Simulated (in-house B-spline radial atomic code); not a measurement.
# Fl⁹⁴⁺: excited configurations

Wanted: excitation energies of Fl⁹⁴⁺ as differences of total energies (ΔSCF).

Method: Dirac-Hartree-Fock, average of configuration, Fermi nucleus, basis-set limit. Code: in-house B-spline radial atomic code version 1.

## (1) The system

- element: flerovium (Z = 114)
- charge: +94
- electrons: 20
- configuration: [Ar] 3d2
- Hamiltonian: Dirac-Coulomb
- nucleus: Fermi, rms radius 6.104 fm

Outer shells as boxes (Hund's rule):

[Ar] 3d2
```
[Ar] core
3d [↑ ][↑ ][  ][  ][  ]
```

The boxes draw the filling by Hund's rule, which heavy ions in jj coupling don't follow; these runs average over all states of the configuration.

The configuration is taken from the isoelectronic series, and need not be the lowest at this charge.

Settings of the run:

```ini
Z = 114
electrons = 20.0
configuration = [Ar] 3d2
hamiltonian = dirac
method = hf
spin_polarised = False
nucleus = fermi
rms_radius = 6.103572572549927
mass_number = 290
atomic_mass = 290.191875
speed_of_light = 137.035999084
```

This reference run was done before. Its total energy is -37500.513570 hartree, and its levels are (the highest eight at most):

```
orbital  occupation  energy (eV)  <r> (bohr)
  2s1/2           2     -50709.3     0.03863
  2p1/2           2     -49725.8     0.02979
  2p3/2           4     -37555.1     0.04323
  3s1/2           2     -19439.9     0.09942
  3p1/2           2     -19013.2     0.09135
  3p3/2           4     -15752.7      0.1125
  3d3/2         0.8     -15259.5     0.09497
  3d5/2         1.2     -14689.0      0.1007
```

## (2) Run with [Ar] 3d1 4f1

The settings differ from step 1 so:

```diff
@@ -2,3 +2,3 @@
 electrons = 20.0
-configuration = [Ar] 3d2
+configuration = [Ar] 3d1 4f1
 hamiltonian = dirac
```

Results of the run (chosen fields of its result record, rounded):

```text
{
  "status": "converged",
  "scf [iteration, energy, orbital gradient]": [
    [1, -37173.3708116, 22.0],
    [2, -37241.7002109, 0.562],
    [3, -37241.7832583, 0.271],
    [4, -37241.8023412, 0.131],
    [5, -37241.8080287, 0.00478],
    [6, -37241.8080384, 1.85e-05],
    [7, -37241.8080384, 2.2e-07]
  ],
  "energy [hartree]": {"total": -37241.8080384, "kinetic": 58860.3997027, "nuclear": -98854.0615055, "coulomb": 3090.94409279, "exact_exchange": -339.090328332},
  "breit [hartree]": {"gaunt": 78.24731, "retardation": -6.882322, "frequency_dependence": -2.572691},
  "qed [hartree]": {"uehling": -35.03048, "wichmann_kroll": 2.233628},
  "recoil [hartree]": 0.03981157,
  "orbitals [hartree, bohr; first row names the columns]": [
    ["name", "occ", "eps", "<r>"],
    ["1s1/2", 2.0, -7772.7375, 0.009482],
    ["2s1/2", 2.0, -1868.5155, 0.038616],
    ["2p1/2", 2.0, -1832.5294, 0.029773],
    ["2p3/2", 4.0, -1384.9108, 0.043195],
    ["3s1/2", 2.0, -717.09398, 0.099222],
    ["3p1/2", 2.0, -701.59707, 0.091141],
    ["3p3/2", 4.0, -581.17751, 0.11221],
    ["3d3/2", 0.4, -563.91098, 0.094651],
    ["3d5/2", 0.6, -542.775, 0.10032],
    ["4f5/2", 0.42857, -291.2845, 0.17924],
    ["4f7/2", 0.57143, -288.03038, 0.18269]
  ],
  "sum_r [bohr^k]": {"-1": 868.203, "1": 1.437363, "2": 0.1644367},
  "energy_minus_base [hartree]": 258.705532
}
```

Run time: 0.46 s. Hardware: 1 thread, shared host.

energy_minus_base is the energy less that of the reference run.

## (3) Configuration [Ar] 3d1 5g1

The settings differ from step 2 so:

```diff
@@ -2,3 +2,3 @@
 electrons = 20.0
-configuration = [Ar] 3d1 4f1
+configuration = [Ar] 3d1 5g1
 hamiltonian = dirac
```

Main fields:

```text
{
  "status": "converged",
  "scf [iteration, energy, orbital gradient]": [
    [1, -37065.6210855, 22.0],
    [2, -37134.3594033, 0.564],
    [3, -37134.4371019, 0.272],
    [4, -37134.4550272, 0.131],
    [5, -37134.4603977, 0.00474],
    [6, -37134.460406, 1.49e-05],
    [7, -37134.460406, 2.95e-07]
  ],
  "energy [hartree]": {"total": -37134.460406, "kinetic": 58751.2328166, "nuclear": -98597.2759491, "coulomb": 3049.6737988, "exact_exchange": -338.09107229},
  "breit [hartree]": {"gaunt": 78.19107, "retardation": -6.868881, "frequency_dependence": -2.575703},
  "qed [hartree]": {"uehling": -35.03295, "wichmann_kroll": 2.233785},
  "recoil [hartree]": 0.03964436,
  "orbitals [hartree, bohr; first row names the columns]": [
    ["name", "occ", "eps", "<r>"],
    ["1s1/2", 2.0, -7775.0123, 0.009482],
    ["2s1/2", 2.0, -1870.8107, 0.038616],
    ["2p1/2", 2.0, -1834.8223, 0.029773],
    ["2p3/2", 4.0, -1387.1998, 0.043193],
    ["3s1/2", 2.0, -719.0839, 0.099162],
    ["3p1/2", 2.0, -703.63538, 0.091083],
    ["3p3/2", 4.0, -583.02159, 0.1121],
    ["3d3/2", 0.4, -565.89775, 0.094552],
    ["3d5/2", 0.6, -544.71982, 0.1002],
    ["5g7/2", 0.44444, -182.56844, 0.28345],
    ["5g9/2", 0.55556, -181.67449, 0.28584]
  ],
  "sum_r [bohr^k]": {"-1": 865.9505, "1": 1.540126, "2": 0.2161869},
  "energy_minus_base [hartree]": 366.053164
}
```

Wall time 0.62 s (1 thread, shared host).

Radial density 4πr²n(r) and radial functions P(r) = rR(r):

```
r (bohr)      4πr²n   3d5/2   5g9/2
0.000919      75.77  0.0001  0.0000
 0.00133      106.1  0.0004  0.0000
 0.00192      141.3  0.0011  0.0000
 0.00277      176.6  0.0030  0.0000
 0.00401      203.1  0.0083  0.0000
 0.00579      209.1  0.0225  0.0000
 0.00836      192.1  0.0590  0.0000
  0.0121      171.4  0.1497  0.0001
  0.0175      180.6  0.3573  0.0004
  0.0252      211.1  0.7774  0.0021
  0.0365      190.3  1.5202  0.0102
  0.0527      116.4  2.4971  0.0449
  0.0761      101.5  3.2285  0.1728
   0.110      94.58  2.9612  0.5492
   0.159      31.77  1.6570  1.3182
   0.230      6.439  0.4529  2.1060
   0.332      3.444  0.0447  1.8546
   0.479     0.4737  0.0010  0.6937
   0.692   0.005391  0.0000  0.0745
    1.00  1.642e-06  0.0000  0.0013
```

Clear maxima of the radial density (full grid of the record): 0.0048, 0.030, 0.091 bohr.

## (4) Configuration [Ne] 3s2 3p5 3d2 6s1

The settings differ from step 3 so:

```diff
@@ -2,3 +2,3 @@
 electrons = 20.0
-configuration = [Ar] 3d1 5g1
+configuration = [Ne] 3s2 3p5 3d2 6s1
 hamiltonian = dirac
```

Main fields:

```text
{
  "status": "converged",
  "scf [iteration, energy, orbital gradient]": [
    [1, -36960.2559018, 25.4],
    [2, -37031.1454105, 0.841],
    [3, -37031.2514464, 0.402],
    [4, -37031.2756241, 0.192],
    [5, -37031.2827492, 0.00855],
    [6, -37031.2827638, 1.2e-05],
    [7, -37031.2827638, 1.9e-07]
  ],
  "energy [hartree]": {"total": -37031.2827638, "kinetic": 58519.2751583, "nuclear": -98241.3815266, "coulomb": 3020.46615682, "exact_exchange": -329.642552332},
  "breit [hartree]": {"gaunt": 77.43873, "retardation": -6.806702, "frequency_dependence": -2.500837},
  "qed [hartree]": {"uehling": -35.02141, "wichmann_kroll": 2.231282},
  "recoil [hartree]": 0.03970941,
  "orbitals [hartree, bohr; first row names the columns]": [
    ["name", "occ", "eps", "<r>"],
    ["1s1/2", 2.0, -7777.5851, 0.0094808],
    ["2s1/2", 2.0, -1871.7601, 0.038608],
    ["2p1/2", 2.0, -1835.9109, 0.029785],
    ["2p3/2", 4.0, -1387.9787, 0.043228],
    ["3s1/2", 2.0, -719.58458, 0.099184],
    ["3p1/2", 1.6667, -704.63634, 0.091088],
    ["3p3/2", 3.3333, -584.2125, 0.11208],
    ["3d3/2", 0.8, -566.4432, 0.094612],
    ["3d5/2", 1.2, -545.33211, 0.10026],
    ["6s1/2", 1.0, -149.54109, 0.47501]
  ],
  "sum_r [bohr^k]": {"-1": 862.8292, "1": 1.723462, "2": 0.3786519},
  "energy_minus_base [hartree]": 469.230807
}
```

It took 0.41 s on 1 thread, shared host.

## (5) Configuration [Ar] 3d1 7p1

The settings differ from step 4 so:

```diff
@@ -2,3 +2,3 @@
 electrons = 20.0
-configuration = [Ne] 3s2 3p5 3d2 6s1
+configuration = [Ar] 3d1 7p1
 hamiltonian = dirac
```

Main fields:

```text
{
  "status": "converged",
  "scf [iteration, energy, orbital gradient]": [
    [1, -36984.6605528, 22.1],
    [2, -37053.2561476, 0.579],
    [3, -37053.3435731, 0.279],
    [4, -37053.3636467, 0.134],
    [5, -37053.3696205, 0.00516],
    [6, -37053.3696309, 1.23e-05],
    [7, -37053.3696309, 2.07e-07]
  ],
  "energy [hartree]": {"total": -37053.3696309, "kinetic": 58682.7727982, "nuclear": -98412.1173572, "coulomb": 3014.18712565, "exact_exchange": -338.212197666},
  "breit [hartree]": {"gaunt": 78.28558, "retardation": -6.884484, "frequency_dependence": -2.581394},
  "qed [hartree]": {"uehling": -35.03744, "wichmann_kroll": 2.234155},
  "recoil [hartree]": 0.0394152,
  "orbitals [hartree, bohr; first row names the columns]": [
    ["name", "occ", "eps", "<r>"],
    ["1s1/2", 2.0, -7776.6973, 0.0094821],
    ["2s1/2", 2.0, -1872.6389, 0.038617],
    ["2p1/2", 2.0, -1836.6222, 0.029774],
    ["2p3/2", 4.0, -1389.0494, 0.043196],
    ["3s1/2", 2.0, -721.03817, 0.099165],
    ["3p1/2", 2.0, -705.58206, 0.091086],
    ["3p3/2", 4.0, -584.97994, 0.1121],
    ["3d3/2", 0.4, -567.84239, 0.094555],
    ["3d5/2", 0.6, -546.67014, 0.1002],
    ["7p1/2", 0.33333, -106.11108, 0.65952],
    ["7p3/2", 0.66667, -98.415973, 0.71211]
  ],
  "sum_r [bohr^k]": {"-1": 864.3264, "1": 1.949939, "2": 0.6690737},
  "energy_minus_base [hartree]": 447.143939
}
```

Run time: 0.42 s. Hardware: 1 thread, shared host.

## (6) [Ne] 3s2 3p5 3d2 5g1

The settings differ from step 5 so:

```diff
@@ -2,3 +2,3 @@
 electrons = 20.0
-configuration = [Ar] 3d1 7p1
+configuration = [Ne] 3s2 3p5 3d2 5g1
 hamiltonian = dirac
```

Main fields:

```text
{
  "status": "converged",
  "scf [iteration, energy, orbital gradient]": [
    [1, -36992.5573036, 25.4],
    [2, -37063.6729237, 0.841],
    [3, -37063.7755805, 0.403],
    [4, -37063.7990255, 0.193],
    [5, -37063.8059501, 0.00837],
    [6, -37063.8059638, 1.32e-05],
    [7, -37063.8059638, 1.86e-07]
  ],
  "energy [hartree]": {"total": -37063.8059638, "kinetic": 58502.4466525, "nuclear": -98277.6310404, "coulomb": 3040.64107828, "exact_exchange": -329.262654222},
  "breit [hartree]": {"gaunt": 77.30067, "retardation": -6.786243, "frequency_dependence": -2.503337},
  "qed [hartree]": {"uehling": -34.95515, "wichmann_kroll": 2.22752},
  "recoil [hartree]": 0.03979121,
  "orbitals [hartree, bohr; first row names the columns]": [
    ["name", "occ", "eps", "<r>"],
    ["1s1/2", 2.0, -7776.8105, 0.0094807],
    ["2s1/2", 2.0, -1870.73, 0.038607],
    ["2p1/2", 2.0, -1834.9648, 0.029783],
    ["2p3/2", 4.0, -1386.9487, 0.043224],
    ["3s1/2", 2.0, -718.34921, 0.09918],
    ["3p1/2", 1.6667, -703.44993, 0.091076],
    ["3p3/2", 3.3333, -582.9875, 0.11207],
    ["3d3/2", 0.8, -565.24976, 0.094598],
    ["3d5/2", 1.2, -544.12637, 0.10025],
    ["5g7/2", 0.44444, -182.56112, 0.28347],
    ["5g9/2", 0.55556, -181.66642, 0.28587]
  ],
  "sum_r [bohr^k]": {"-1": 863.1449, "1": 1.533148, "2": 0.2143093},
  "energy_minus_base [hartree]": 436.707606
}
```

It took 0.53 s on 1 thread, shared host.

## (7) Energies above the reference

| net move | configuration | energy above the reference (eV) | largest <r> (bohr) |
| --- | --- | --- | --- |
| 3d → 4f | [Ar] 3d1 4f1 | 7039.74 | 0.183 |
| 3d → 5g | [Ar] 3d1 5g1 | 9960.81 | 0.286 |
| 3p → 5g | [Ne] 3s2 3p5 3d2 5g1 | 11883.4 | 0.286 |
| 3d → 7p | [Ar] 3d1 7p1 | 12167.4 | 0.712 |
| 3p → 6s | [Ne] 3s2 3p5 3d2 6s1 | 12768.4 | 0.475 |

Quantum defects of the promoted electron, δ = n − ζ/√(−2ε) with ζ = 95 and ε its orbital energy in hartree:

| promotion | δ |
| --- | --- |
| 3d → 4f | 0.051 |
| 3d → 5g | 0.022 |
| 3p → 5g | 0.022 |
| 3d → 7p | 0.315 |
| 3p → 6s | 0.507 |

**Reading.** The energies run from 7039.74 eV (3d → 4f) to 12768.4 eV (3p → 6s). Of those tabulated, the defect is largest for 6s (0.51) and least for 5g (0.02); at this charge much of the defect is relativistic. These are averages over configurations, without correlation, not spectroscopic levels.
